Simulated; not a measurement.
# Ga2PN: the cell at several levels of theory, part 2 of 2

The system is Ga2PN as one 8-atom ordering (Pmn2_1) on the wurtzite lattice, a generated structure that needn't be the ground state.

Plane waves. The steps go on from the part before.

## (3) Relaxing with r2SCAN

The cell of step 2 is the starting point.

Contents of input.yaml:

```yaml
crystal:
  lattice:
    - [3.5322998943, 0.0, 0.0]
    - [0.0, 6.22426894, 0.0]
    - [0.0, 0.0, 5.774830429]
  atoms:
    - { symbol: "N", position: [0.0, 0.9326319709, -0.0086480489] }
    - { symbol: P, position: [0.5, 0.4055879588, 0.0065936098] }
    - { symbol: "N", position: [0.5, 0.0673680291, 0.4913519511] }
    - { symbol: P, position: [0.0, 0.5944120412, 0.5065936098] }
    - { symbol: Ga, position: [0.0, 0.9440177879, 0.3460880427] }
    - { symbol: Ga, position: [0.5, 0.3757323249, 0.4059663964] }
    - { symbol: Ga, position: [0.5, 0.0559822121, 0.8460880427] }
    - { symbol: Ga, position: [0.0, 0.6242676751, 0.9059663964] }
kpoints:
  mp_grid: { grid: [6, 4, 4] }
hamiltonian:
  xc: r2scan
scf:
  occupations: { method: fermi_dirac, width: 0.02 }
relax:
  f_tol: 0.005
  cell: {}
```

On the command line:

```
> dft run input.yaml --threads 2 --pin off --max-ram 18432MiB --backend cpu --events-out ev --progress --plain --runs-dir out
```

The program printed:

```text
Engine: dft, x86_64-unknown-linux-gnu
Pseudopotentials: kind: paw
Pseudopotential: N, paw, valence charge 5, recommended cutoff 500 eV (meta_gga), N.paw
Pseudopotential: P, paw, valence charge 5, recommended cutoff 500 eV (meta_gga), P.paw
Pseudopotential: Ga, paw, valence charge 13, recommended cutoff 500 eV (meta_gga), Ga.paw
Functional definition: r2SCAN
  parameter k0 = 0.174
  parameter k1 = 0.065
  parameter a1 = 4.9479
  exchange = r2scan_x(k0 = k0, k1 = k1, a1 = a1)
  correlation = r2scan_c
Crystal: 8 atoms, lattice volume = 126.965 Å³
Basis set: ecut = 500 eV, 3243 PW (Γ), exchange–correlation on 108×192×180 points (64 copies of the dense FFT grid, shifted against one another)
Bands: 44, of which v1, the nominal top of the filled ones, is band 36 counted from 1 (35 counted from 0)
Symmetry: 4 space group operations
Space group: Pmn21 (ITA 31), of the structure as read, at distance tolerance 5.0e-5 Å
k-points: 36 of 96 (time reversal used)
Non-local potential: N, projectors of the file, l = 0: 2, l = 1: 2, l = 2: 1
Non-local potential: P, projectors of the file, l = 0: 2, l = 1: 2, l = 2: 2
Non-local potential: Ga, projectors of the file, l = 0: 2, l = 1: 2, l = 2: 3, l = 3: 1
PAW form: soft (Blöchl's): semilocal exchange-correlation on the pseudo side does not see the compensation charge
PAW frozen core: N, regenerated for the run's functional (the file was generated under x = pbe(κ = 0.804, μ = 0.2195149727645171), c = pbe(β = 0.06672455060314922))
PAW frozen core: P, regenerated for the run's functional (the file was generated under x = pbe(κ = 0.804, μ = 0.2195149727645171), c = pbe(β = 0.06672455060314922))
PAW frozen core: Ga, regenerated for the run's functional (the file was generated under x = pbe(κ = 0.804, μ = 0.2195149727645171), c = pbe(β = 0.06672455060314922))
PAW one-centre angular grid: N, 302 points (default); XC on 160 Gauss nodes
PAW one-centre angular grid: P, 302 points (default); XC on 160 Gauss nodes
PAW one-centre angular grid: Ga, 590 points (default); XC on 160 Gauss nodes
Initial density: superposition of atomic densities (neutral atoms: chi_scale 0, normalization atom), corrected by the library's trained network
Initial wavefunctions: pseudopotential atomic-orbital guess
Functional: x = r2scan, c = r2scan; τ floored in thin density (d = 2e-4 eV/Å³)
SCF iter   1: F=—  HF=-17451.652179 eV  |F-HF|=—  |Δ(HF+E_count)|=         —  Δρ=1.01e-2  dr2=5.95e-2  dr2_τ=1.25e-1  ethr=1.77e-3  ⟨swp⟩=7.5  Hψ=6569  notcnv=0  defer=4
preconditioner: auto → Resta (q_TF=auto, 2.482 Å⁻¹)  ε∞=4.2  [insulator: Δε(μ)=0.081 eV  Ē_g=15.556 eV  σ=0.020 eV  W_gap=0.76  n_scr=38 (ndim 8)  ℏωp=28.0 eV  f_vac=0.012  D(μ)=0.30/eV (n_scr^D=0)  ε∞_Penn≈4.2]
SCF iter   2: F=—  HF=-17451.724914 eV  |F-HF|=—  |Δ(HF+E_count)|=   7.27e-2  Δρ=4.02e-3  dr2=1.31e-2  dr2_τ=3.82e-4  ethr=8.26e-5  ⟨swp⟩=3.0  Hψ=3550  notcnv=0  defer=96
SCF iter   3: F=—  HF=-17451.724010 eV  |F-HF|=—  |Δ(HF+E_count)|=   9.05e-4  Δρ=2.72e-3  dr2=4.58e-3  dr2_τ=1.29e-4  ethr=1.82e-5  ⟨swp⟩=2.0  Hψ=2592  notcnv=0  defer=60
automatic band count: iteration 3 solves 43 bands in place of 44: the levels show a gap, and the empty bands left out lie too high to hold charge; the band table lists the bands solved (type scf.n_extra_bands for more)
SCF iter   4: F=—  HF=-17451.724017 eV  |F-HF|=—  |Δ(HF+E_count)|=   7.05e-6  Δρ=4.59e-4  dr2=2.91e-4  dr2_τ=7.06e-5  ethr=6.36e-6  ⟨swp⟩=2.6  Hψ=2592  notcnv=0  defer=60
SCF iter   5: F=—  HF=-17451.724004 eV  |F-HF|=—  |Δ(HF+E_count)|=   1.30e-5  Δρ=2.01e-4  dr2=3.48e-5  dr2_τ=3.32e-6  ethr=4.04e-7  ⟨swp⟩=2.1  Hψ=2782  notcnv=0  defer=60
SCF iter   6: F=—  HF=-17451.724024 eV  |F-HF|=—  |Δ(HF+E_count)|=   2.06e-5  Δρ=6.35e-5  dr2=6.76e-6  dr2_τ=3.84e-7  ethr=4.83e-8  ⟨swp⟩=3.2  Hψ=3188  notcnv=0  defer=60
SCF iter   7: F=—  HF=-17451.724025 eV  |F-HF|=—  |Δ(HF+E_count)|=   7.23e-7  Δρ=1.54e-5  dr2=3.48e-7  dr2_τ=6.77e-9  ethr=9.38e-9  ⟨swp⟩=2.0  Hψ=2779  notcnv=0  defer=60
SCF iter   8: F=-17451.724025 eV  HF=-17451.724025 eV  |F-HF|=7.14e-8  |Δ(HF+E_count)|=   9.58e-8  Δρ=5.09e-6  dr2=3.33e-8  dr2_τ=1.67e-9  ethr=1.39e-10  ⟨swp⟩=5.0  Hψ=5967  notcnv=0
SCF 1 converged in 8 iterations: F = -17451.724025 eV  dr2 = 3.33e-8
relax step   1: F+E_penalty+E_count = -17451.72402509 eV  Δ(F+E_penalty+E_count) = +0.000e0 eV  max|allowed force component| = 9.502e-2 eV/Å  Δτ_max = 0.0000 Å  P = -3.654 GPa  Ω = 126.965 Å³  (8 SCF iters, dr2 threshold 1.00e-7 eV, accepted)
Crystal: 8 atoms, lattice volume = 124.092 Å³
Basis set: ecut = 500 eV, 3159 PW (Γ), exchange–correlation on 108×192×180 points (64 copies of the dense FFT grid, shifted against one another)
Initial density: handed on by an earlier stage of this run
Initial wavefunctions: those handed on with the density
iter 1 solved again at ethr=6.73e-6 eV; its pass at ethr=3.10e-3 eV (dr2=4.84e-3 eV) is discarded
SCF iter   1: F=—  HF=-17451.750321 eV  |F-HF|=—  |Δ(HF+E_count)|=         —  Δρ=1.59e-3  dr2=4.87e-3  dr2_τ=7.06e-3  ethr=6.73e-6  ⟨swp⟩=2.2  Hψ=8591  notcnv=0
automatic band count: iteration 1 solves 41 bands in place of 44: the levels show a gap, and the empty bands left out lie too high to hold charge; the band table lists the bands solved (type scf.n_extra_bands for more)
preconditioner: auto → Resta (q_TF=auto, 2.492 Å⁻¹)  ε∞=4.7  [insulator: Δε(μ)=0.084 eV  Ē_g=14.748 eV  σ=0.020 eV  W_gap=0.77  n_scr=38 (ndim 8)  ℏωp=28.3 eV  f_vac=0.010  D(μ)=0.29/eV (n_scr^D=0)  ε∞_Penn≈4.7]
SCF iter   2: F=—  HF=-17451.767914 eV  |F-HF|=—  |Δ(HF+E_count)|=   1.76e-2  Δρ=1.14e-3  dr2=2.72e-3  dr2_τ=1.37e-5  ethr=6.73e-6  ⟨swp⟩=2.5  Hψ=2977  notcnv=0
SCF iter   3: F=—  HF=-17451.767950 eV  |F-HF|=—  |Δ(HF+E_count)|=   3.61e-5  Δρ=1.13e-3  dr2=1.80e-3  dr2_τ=1.75e-4  ethr=3.77e-6  ⟨swp⟩=2.4  Hψ=2975  notcnv=0
SCF iter   4: F=—  HF=-17451.767443 eV  |F-HF|=—  |Δ(HF+E_count)|=   5.06e-4  Δρ=2.75e-4  dr2=8.64e-5  dr2_τ=3.92e-6  ethr=2.50e-6  ⟨swp⟩=2.9  Hψ=2992  notcnv=0
SCF iter   5: F=—  HF=-17451.767437 eV  |F-HF|=—  |Δ(HF+E_count)|=   6.28e-6  Δρ=8.79e-5  dr2=1.37e-5  dr2_τ=1.76e-7  ethr=1.20e-7  ⟨swp⟩=3.0  Hψ=2839  notcnv=0
SCF iter   6: F=—  HF=-17451.767437 eV  |F-HF|=—  |Δ(HF+E_count)|=   2.36e-8  Δρ=8.44e-5  dr2=7.99e-6  dr2_τ=6.34e-7  ethr=1.90e-8  ⟨swp⟩=2.0  Hψ=2772  notcnv=0
SCF iter   7: F=-17451.767436 eV  HF=-17451.767436 eV  |F-HF|=4.14e-8  |Δ(HF+E_count)|=   1.24e-6  Δρ=1.06e-5  dr2=1.22e-7  dr2_τ=6.85e-9  ethr=1.11e-9  ⟨swp⟩=3.5  Hψ=6415  notcnv=0
SCF 2 converged in 7 iterations: F = -17451.767436 eV  dr2 = 1.22e-7
relax step   2: F+E_penalty+E_count = -17451.76743572 eV  Δ(F+E_penalty+E_count) = -4.341e-2 eV  max|allowed force component| = 5.818e-2 eV/Å  Δτ_max = 0.0036 Å  P = -1.053 GPa  Ω = 124.092 Å³  energy of the carried Pulay correction = +1.124e-3 eV  (7 SCF iters, dr2 threshold 8.00e-7 eV, accepted)
Crystal: 8 atoms, lattice volume = 122.966 Å³
Basis set: ecut = 500 eV, 3139 PW (Γ), exchange–correlation on 108×192×180 points (64 copies of the dense FFT grid, shifted against one another)
iter 1 solved again at ethr=1.58e-6 eV; its pass at ethr=3.10e-3 eV (dr2=1.14e-3 eV) is discarded
SCF iter   1: F=—  HF=-17451.768393 eV  |F-HF|=—  |Δ(HF+E_count)|=         —  Δρ=8.96e-4  dr2=1.13e-3  dr2_τ=1.58e-3  ethr=1.58e-6  ⟨swp⟩=2.1  Hψ=7257  notcnv=0
automatic band count: iteration 1 solves 41 bands in place of 44: the levels show a gap, and the empty bands left out lie too high to hold charge; the band table lists the bands solved (type scf.n_extra_bands for more)
preconditioner: auto → Resta (q_TF=auto, 2.495 Å⁻¹)  ε∞=4.7  [insulator: Δε(μ)=0.083 eV  Ē_g=14.791 eV  σ=0.020 eV  W_gap=0.76  n_scr=38 (ndim 8)  ℏωp=28.4 eV  f_vac=0.011  D(μ)=0.29/eV (n_scr^D=0)  ε∞_Penn≈4.7]
SCF iter   2: F=—  HF=-17451.771529 eV  |F-HF|=—  |Δ(HF+E_count)|=   3.14e-3  Δρ=5.39e-4  dr2=5.10e-4  dr2_τ=3.66e-6  ethr=1.57e-6  ⟨swp⟩=2.1  Hψ=2955  notcnv=0
SCF iter   3: F=—  HF=-17451.771474 eV  |F-HF|=—  |Δ(HF+E_count)|=   5.53e-5  Δρ=2.73e-4  dr2=1.04e-4  dr2_τ=8.76e-6  ethr=7.08e-7  ⟨swp⟩=2.0  Hψ=2762  notcnv=0
SCF iter   4: F=—  HF=-17451.771444 eV  |F-HF|=—  |Δ(HF+E_count)|=   3.02e-5  Δρ=9.36e-5  dr2=9.13e-6  dr2_τ=1.30e-6  ethr=1.45e-7  ⟨swp⟩=2.0  Hψ=2766  notcnv=0
SCF iter   5: F=—  HF=-17451.771443 eV  |F-HF|=—  |Δ(HF+E_count)|=   3.46e-7  Δρ=4.07e-5  dr2=2.61e-6  dr2_τ=5.46e-8  ethr=1.27e-8  ⟨swp⟩=2.1  Hψ=2748  notcnv=0
SCF iter   6: F=-17451.771443 eV  HF=-17451.771443 eV  |F-HF|=2.24e-7  |Δ(HF+E_count)|=   3.97e-8  Δρ=2.31e-5  dr2=6.12e-7  dr2_τ=2.38e-8  ethr=1.11e-9  ⟨swp⟩=5.0  Hψ=5762  notcnv=0
SCF 3 converged in 6 iterations: F = -17451.771443 eV  dr2 = 6.12e-7
relax step   3: F+E_penalty+E_count = -17451.77144307 eV  Δ(F+E_penalty+E_count) = -4.007e-3 eV  max|allowed force component| = 1.641e-2 eV/Å  Δτ_max = 0.0039 Å  P = +0.086 GPa  Ω = 122.966 Å³  energy of the carried Pulay correction = +1.571e-3 eV  (6 SCF iters, dr2 threshold 8.00e-7 eV, accepted)
Crystal: 8 atoms, lattice volume = 123.017 Å³
iter 1 solved again at ethr=6.76e-8 eV; its pass at ethr=3.10e-3 eV (dr2=4.87e-5 eV) is discarded
SCF iter   1: F=—  HF=-17451.771434 eV  |F-HF|=—  |Δ(HF+E_count)|=         —  Δρ=3.19e-4  dr2=5.26e-5  dr2_τ=1.78e-4  ethr=6.76e-8  ⟨swp⟩=3.1  Hψ=7408  notcnv=0
automatic band count: iteration 1 solves 41 bands in place of 44: the levels show a gap, and the empty bands left out lie too high to hold charge; the band table lists the bands solved (type scf.n_extra_bands for more)
preconditioner: auto → Resta (q_TF=auto, 2.495 Å⁻¹)  ε∞=4.7  [insulator: Δε(μ)=0.083 eV  Ē_g=14.787 eV  σ=0.020 eV  W_gap=0.77  n_scr=38 (ndim 8)  ℏωp=28.4 eV  f_vac=0.011  D(μ)=0.29/eV (n_scr^D=0)  ε∞_Penn≈4.7]
SCF iter   2: F=—  HF=-17451.771557 eV  |F-HF|=—  |Δ(HF+E_count)|=   1.23e-4  Δρ=1.77e-4  dr2=1.77e-5  dr2_τ=6.14e-7  ethr=6.76e-8  ⟨swp⟩=2.0  Hψ=2772  notcnv=0
SCF iter   3: F=—  HF=-17451.771558 eV  |F-HF|=—  |Δ(HF+E_count)|=   1.38e-6  Δρ=5.20e-5  dr2=3.10e-6  dr2_τ=4.02e-7  ethr=2.46e-8  ⟨swp⟩=2.3  Hψ=2187  notcnv=0
SCF iter   4: F=—  HF=-17451.771559 eV  |F-HF|=—  |Δ(HF+E_count)|=   1.94e-7  Δρ=1.45e-5  dr2=2.19e-7  dr2_τ=3.49e-8  ethr=4.31e-9  ⟨swp⟩=2.0  Hψ=2762  notcnv=0
SCF iter   5: F=-17451.771559 eV  HF=-17451.771559 eV  |F-HF|=4.85e-9  |Δ(HF+E_count)|=   4.36e-8  Δρ=4.86e-6  dr2=3.08e-8  dr2_τ=1.37e-9  ethr=1.85e-10  ⟨swp⟩=5.0  Hψ=5780  notcnv=0
SCF 4 converged in 5 iterations: F = -17451.771559 eV  dr2 = 3.08e-8
relax step   4: F+E_penalty+E_count = -17451.77155873 eV  Δ(F+E_penalty+E_count) = -1.157e-4 eV  max|allowed force component| = 6.494e-3 eV/Å  Δτ_max = 0.0020 Å  P = +0.020 GPa  Ω = 123.017 Å³  energy of the carried Pulay correction = +1.551e-3 eV  (5 SCF iters, dr2 threshold 1.33e-7 eV, accepted)
Crystal: 8 atoms, lattice volume = 123.043 Å³
iter 1 solved again at ethr=6.04e-9 eV; its pass at ethr=3.10e-3 eV (dr2=4.35e-6 eV) is discarded
SCF iter   1: F=—  HF=-17451.771554 eV  |F-HF|=—  |Δ(HF+E_count)|=         —  Δρ=9.95e-5  dr2=4.49e-6  dr2_τ=2.21e-5  ethr=6.04e-9  ⟨swp⟩=3.0  Hψ=7242  notcnv=0
automatic band count: iteration 1 solves 41 bands in place of 44: the levels show a gap, and the empty bands left out lie too high to hold charge; the band table lists the bands solved (type scf.n_extra_bands for more)
SCF iter   2: F=—  HF=-17451.771568 eV  |F-HF|=—  |Δ(HF+E_count)|=   1.38e-5  Δρ=5.57e-5  dr2=1.69e-6  dr2_τ=6.07e-8  ethr=6.04e-9  ⟨swp⟩=2.0  Hψ=2771  notcnv=0
SCF iter   3: F=—  HF=-17451.771568 eV  |F-HF|=—  |Δ(HF+E_count)|=   7.26e-8  Δρ=1.96e-5  dr2=3.61e-7  dr2_τ=3.87e-8  ethr=2.35e-9  ⟨swp⟩=2.1  Hψ=2752  notcnv=0
SCF iter   4: F=—  HF=-17451.771568 eV  |F-HF|=—  |Δ(HF+E_count)|=   3.37e-8  Δρ=4.94e-6  dr2=3.06e-8  dr2_τ=4.22e-9  ethr=5.01e-10  ⟨swp⟩=2.1  Hψ=2034  notcnv=0
SCF iter   5: F=-17451.771568 eV  HF=-17451.771568 eV  |F-HF|=1.09e-9  |Δ(HF+E_count)|=   6.30e-9  Δρ=1.51e-6  dr2=3.18e-9  dr2_τ=5.58e-11  ethr=1.04e-11  ⟨swp⟩=5.0  Hψ=5859  notcnv=0
SCF 5 converged in 5 iterations: F = -17451.771568 eV  dr2 = 3.18e-9
relax step   5: F+E_penalty+E_count = -17451.77156778 eV  Δ(F+E_penalty+E_count) = -9.054e-6 eV  max|allowed force component| = 8.236e-4 eV/Å  Δτ_max = 0.0007 Å  P = +0.000 GPa  Ω = 123.043 Å³  energy of the carried Pulay correction = +1.540e-3 eV  (5 SCF iters, dr2 threshold 7.46e-9 eV, accepted)
Basis set: ecut = 500 eV, 3139 PW (Γ), exchange–correlation on 108×180×180 points (64 copies of the dense FFT grid, shifted against one another)
Initial wavefunctions: pseudopotential atomic-orbital guess (no wavefunctions were taken with the density)
iter 1 solved again at ethr=1.93e-7 eV; its pass at ethr=3.10e-3 eV (dr2=1.39e-4 eV) is discarded
SCF iter   1: F=—  HF=-17451.770112 eV  |F-HF|=—  |Δ(HF+E_count)|=         —  Δρ=5.29e-5  dr2=9.89e-7  dr2_τ=7.42e-7  ethr=1.93e-7  ⟨swp⟩=4.0  Hψ=11628  notcnv=0
preconditioner: auto → Resta (q_TF=auto, 2.495 Å⁻¹)  ε∞=4.3  [insulator: Δε(μ)=0.083 eV  Ē_g=15.575 eV  σ=0.020 eV  W_gap=0.77  n_scr=38 (ndim 8)  ℏωp=28.4 eV  f_vac=0.011  D(μ)=0.29/eV (n_scr^D=0)  ε∞_Penn≈4.3]
SCF iter   2: F=—  HF=-17451.770111 eV  |F-HF|=—  |Δ(HF+E_count)|=   8.85e-7  Δρ=3.73e-5  dr2=6.87e-7  dr2_τ=4.50e-8  ethr=1.37e-9  ⟨swp⟩=2.0  Hψ=2881  notcnv=0
SCF iter   3: F=—  HF=-17451.770111 eV  |F-HF|=—  |Δ(HF+E_count)|=   1.73e-7  Δρ=6.74e-6  dr2=3.14e-8  dr2_τ=8.01e-9  ethr=9.54e-10  ⟨swp⟩=2.0  Hψ=2804  notcnv=0
SCF iter   4: F=—  HF=-17451.770111 eV  |F-HF|=—  |Δ(HF+E_count)|=   6.10e-8  Δρ=1.83e-6  dr2=3.23e-9  dr2_τ=6.10e-10  ethr=4.36e-11  ⟨swp⟩=2.0  Hψ=2889  notcnv=0
SCF iter   5: F=—  HF=-17451.770111 eV  |F-HF|=—  |Δ(HF+E_count)|=   1.96e-9  Δρ=6.01e-7  dr2=2.88e-10  dr2_τ=5.42e-11  ethr=4.49e-12  ⟨swp⟩=2.2  Hψ=2905  notcnv=0
SCF iter   6: F=-17451.770111 eV  HF=-17451.770111 eV  |F-HF|=3.64e-12  |Δ(HF+E_count)|=  6.44e-10  Δρ=2.83e-7  dr2=4.12e-11  dr2_τ=1.95e-12  ethr=1.00e-12  ⟨swp⟩=5.0  Hψ=6011  notcnv=0
SCF 6 converged in 6 iterations: F = -17451.770111 eV  dr2 = 4.12e-11
relax step   6: F+E_penalty+E_count = -17451.77011084 eV  Δ(F+E_penalty+E_count) = +1.457e-3 eV  max|allowed force component| = 8.496e-4 eV/Å  Δτ_max = 0.0000 Å  P = -0.007 GPa  Ω = 123.043 Å³  stress off target by 9.71e-3 GPa  SCF on the basis re-selected at this cell (its energy is not comparable with the rows above)  (6 SCF iters)
basis re-selected at this cell: Δ(F+E_penalty+E_count) = +1.457e-3 eV, ΔP = -0.007 GPa vs the last step (what re-selecting the basis moved, of the pressure what is left beyond the Pulay correction that the steps carried, after the strain that the cell walked since its last selection, with what the two solves' SCF thresholds leave and, on support functions, any second-order correction that the steps lacked; it is no measure of the basis error at this ecutwfc). The dense FFT grid was sized anew with the basis: this SCF ran on 27×45×45 points, the steps before it on 27×48×45, so part of this shift can come from that change (see relax.cell in the input reference). This SCF's stress stands 9.71e-3 GPa from its target on what of the cell is left free (relax.cell.stress_tol is 5.00e-2 GPa) and its largest allowed force component is 8.50e-4 eV/Å (relax.f_tol is 5.00e-3 eV/Å): within both
SCF converged after 6 iterations
Free energy (F): -17451.770111 eV
Harris-Foulkes:  -17451.770111 eV  (|F-HF|=3.64e-12)
Internal energy: -17451.769696 eV  (E = F + TS)
E sigma→0 (E₀):  -17451.769904 eV
Entropy (-TS):   -0.000414 eV (-0.052 meV/atom)
Fermi energy:    9.498671 eV
--- Per-component energies (eV) ---
  E_band       = -177.456987
  E_kinetic    = 862.332813
  E_local      = -8534.457837  (includes V_loc(G=0)·N_el)
  E_nonlocal   = 1873.854013
  E_hartree    = 3949.313580
  E_xc         = -485.057169
  E_vxc        = -536.267881  (∫ρ·V_xc dr)
  E_paw        = -9433.199124  (= ΣΔE_a)
  E_vpaw       = -1769.221202  (= ΣTr[D̂ρ^β])
  E_aug_tail   = -0.000123  (compensation charges beyond the density's cutoff)
  E_vtau       = 27.676224  (kinetic-family band-sum trace: ∫τ·v_τ [+ j·A + Jᵃ·Aᵃ] dr)
  E_ewald      = -5681.702755
  E_core_change = -2.853093  (= ΣΔE_core)
  E_smearing   = -0.000414  (= −TS)
  E_closure    = -0.000000  (closes the sum)
  Σ components = -17451.770111   (vs F -17451.770111, Δ=0.00e0)
--- Forces (eV/Å), atoms counted from 1 ---
  atom   1  N      0.00000000     0.00084959     0.00081083
  atom   2  P      0.00000000    -0.00011959    -0.00058879
  atom   3  N      0.00000000    -0.00084959     0.00081083
  atom   4  P      0.00000000     0.00011959    -0.00058879
  atom   5  Ga     0.00000000     0.00016589    -0.00002727
  atom   6  Ga     0.00000000    -0.00013793    -0.00019353
  atom   7  Ga    -0.00000000    -0.00016589    -0.00002727
  atom   8  Ga     0.00000000     0.00013793    -0.00019353
  max |Σ_I F_I| component: 2.49e-6 eV/Å
--- Stress (GPa, compression-positive) ---
       -0.005469       0.000000       0.000000
        0.000000      -0.005464       0.000000
        0.000000       0.000000      -0.009707
  P = ⅓ Tr σ = -0.0069 GPa (-0.069 kbar)
--- Relaxed structure (5 steps of the walk, 5 accepted, 1 SCFs on fresh bases) ---
  F+E_penalty+E_count = -17451.77011084 eV   max|allowed force component| = 8.496e-4 eV/Å   (the final SCF, on the basis selected at the relaxed cell)
  cell:  # Å, volume = 123.0434 Å³
    - [3.4933665823884206, 0.0, 0.0]
    - [0.0, 6.157891642235394, 0.0]
    - [0.0, 0.0, 5.719815702592005]
  atoms:
    - { symbol: N, position: [0.0, 0.9330206393797793, -0.008420511371767376] }
    - { symbol: P, position: [0.5, 0.40564963891731337, 0.006643397415452864] }
    - { symbol: N, position: [0.5, 0.06697936062022071, 0.4915794886282326] }
    - { symbol: P, position: [0.0, 0.5943503610826866, 0.506643397415453] }
    - { symbol: Ga, position: [0.0, 0.9442019565240196, 0.3461894379859878] }
    - { symbol: Ga, position: [0.5, 0.3751932360235011, 0.40558767597032674] }
    - { symbol: Ga, position: [0.5, 0.05579804347598032, 0.8461894379859878] }
    - { symbol: Ga, position: [0.0, 0.6248067639764989, 0.9055876759703269] }
```

Run time: 74 s. Hardware: 2 threads of AMD EPYC 7R13 (Zen 3), shared host; peak memory 0.82 GiB.

Step by step:

| step | energy change (meV/atom) | largest force (eV/Å) | pressure (GPa) | volume (Å³/atom) |
| --- | --- | --- | --- | --- |
| 1 | 0.0 | 0.0950 | -3.65 | 15.871 |
| 2 | -5.4 | 0.0582 | -1.05 | 15.512 |
| 3 | -5.9 | 0.0164 | 0.09 | 15.371 |
| 4 | -5.9 | 0.0065 | 0.02 | 15.377 |
| 5 | -5.9 | 0.0008 | 0.00 | 15.380 |
| 6 | -5.8 | 0.0008 | -0.01 | 15.380 |

Step 6 solves the same cell on a plane-wave basis chosen anew, so the energy can jump there without a move.

The table lists every geometry solved, with passes on a fresh basis, whose energies don't compare exactly with the rows above.

|  | before | after | change |
| --- | --- | --- | --- |
| a (Å) | 3.532 | 3.493 | -1.10 % |
| b (Å) | 6.224 | 6.158 | -1.07 % |
| c (Å) | 5.775 | 5.720 | -0.95 % |
| volume (Å³/atom) | 15.871 | 15.380 | -3.09 % |
| shortest distance (Å) | 1.982 | 1.961 | -1.06 % |
| space group | Pmn2_1 | Pmn2_1 | same |

## (4) Results

What follows sums up all 2 parts.

```
 level  a (Å)  b (Å)  c (Å)  volume (Å³/atom)  space group  SCF geometries
   PBE  3.532  6.224  5.775            15.871       Pmn2_1              11
r2SCAN  3.493  6.158  5.720            15.380       Pmn2_1               6
```

**Reading.** From the start to the first minimum the volume moved by +21.9 %. The volume runs from r2SCAN (least) to PBE (most), a spread of 3.2 %, or 1.1 % in length if all axes shared it alike. The meshes differ: PBE 8×4×4, r2SCAN 6×4×4.
